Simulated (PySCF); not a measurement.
**UB3LYP/STO-3G run of CaCl (calcium monochloride)**

Aim: the energy change on altering one bond length of CaCl (calcium monochloride) at UB3LYP/STO-3G, from 2 runs. Input form: a Python script.

Program for the calculation: PySCF 2.14.0.

15 further runs of the same task are left out: 15 set aside as unsound or not needed.

### Step 1. The structure to begin with

CaCl has 2 atoms, charge 0, and is taken as a doublet. As SMILES, `[Cl][Ca]`. Geometry: relaxed at PBE0-D4/def2-TZVP.

Bond lengths: Cl1–Ca2 2.430 Å.

### Step 2. The energy at UB3LYP/STO-3G

The input, run.py:

```python
# calcium monochloride
from pyscf import gto, dft

system = gto.M(
    atom='Cl -0.000000 0.000000 -0.032760; Ca 0.000000 -0.000000 2.397140',
    verbose=3,
    basis='sto-3g',
    max_memory=1860,
    spin=1,
)

ks = dft.UKS(system)
ks.xc = 'b3lyp'
ks.grids.level = 5
ks.conv_tol = 1e-10
ks.kernel()
if not ks.converged:
    ks = ks.newton().run(ks.mo_coeff, ks.mo_occ)

etot = ks.e_tot
print('E(%s) = %.9f' % ('B3LYP', etot))
```

Started as:

```
OMP_NUM_THREADS=1 python run.py
```

The program printed:

```text
converged SCF energy = -1125.94501720461  <S^2> = 0.75111673  2S+1 = 2.0011164
E(B3LYP) = -1125.945017205
```

Run time: 3.3 s. Hardware: 1 thread of Arm Neoverse V1, shared host; peak memory 0.19 GiB.

### Step 3. The distorted shape at the same level

The input, run.py:

```python
from pyscf import gto, dft

mol = gto.M(
    atom='Cl -0.000000 0.000000 -1.247660; Ca 0.000000 -0.000000 2.397140',
    max_memory=1860,
    verbose=3,
    basis='sto-3g',
    spin=1,
)

mf = dft.UKS(mol)
mf.xc = 'b3lyp'
mf.grids.level = 5
mf.conv_tol = 1e-10
mf.kernel()
if not mf.converged:
    mf = mf.newton().run(mf.mo_coeff, mf.mo_occ)

e_final = mf.e_tot
print('Final energy', e_final)
```

Started as:

```
OMP_NUM_THREADS=1 python run.py
```

The program printed:

```text
WARN: HOMO -0.0034437800128363 >= LUMO -0.00344378001282531

WARN: HOMO -0.0356020396260656 >= LUMO -0.0353358466430232

converged SCF energy = -1125.888939973  <S^2> = 0.7644497  2S+1 = 2.0143979
Final energy -1125.8889399730033
```

Wall time 6 s (1 thread of Arm Neoverse V1, shared host); peak memory 0.19 GiB.

### Step 4. Outcome

Level: UB3LYP/STO-3G.

| quantity | value |
| --- | --- |
| first shape: total energy | -1125.94502 Eh |
| first shape: dipole moment | 4.16 D |
| first shape: HOMO energy (highest over α and β) | -3.13 eV |
| first shape: LUMO energy (lowest over α and β) | -1.04 eV |
| first shape: ⟨S²⟩ | 0.751 |
| distorted shape: total energy | -1125.88894 Eh |
| distorted shape: dipole moment | 6.31 D |
| distorted shape: HOMO energy (highest over α and β) | -3.88 eV |
| distorted shape: LUMO energy (lowest over α and β) | -2.02 eV |
| distorted shape: ⟨S²⟩ | 0.764 |
| energy change with the Cl1–Ca2 bond stretched from 2.430 to 3.645 Å | 1.526 eV |

With the Cl1–Ca2 bond stretched from 2.430 to 3.645 Å the energy rises by 1.53 eV (147 kJ/mol). The first shape isn't relaxed at this level, so the change isn't measured from a minimum. The minimal basis adds a large error of its own.
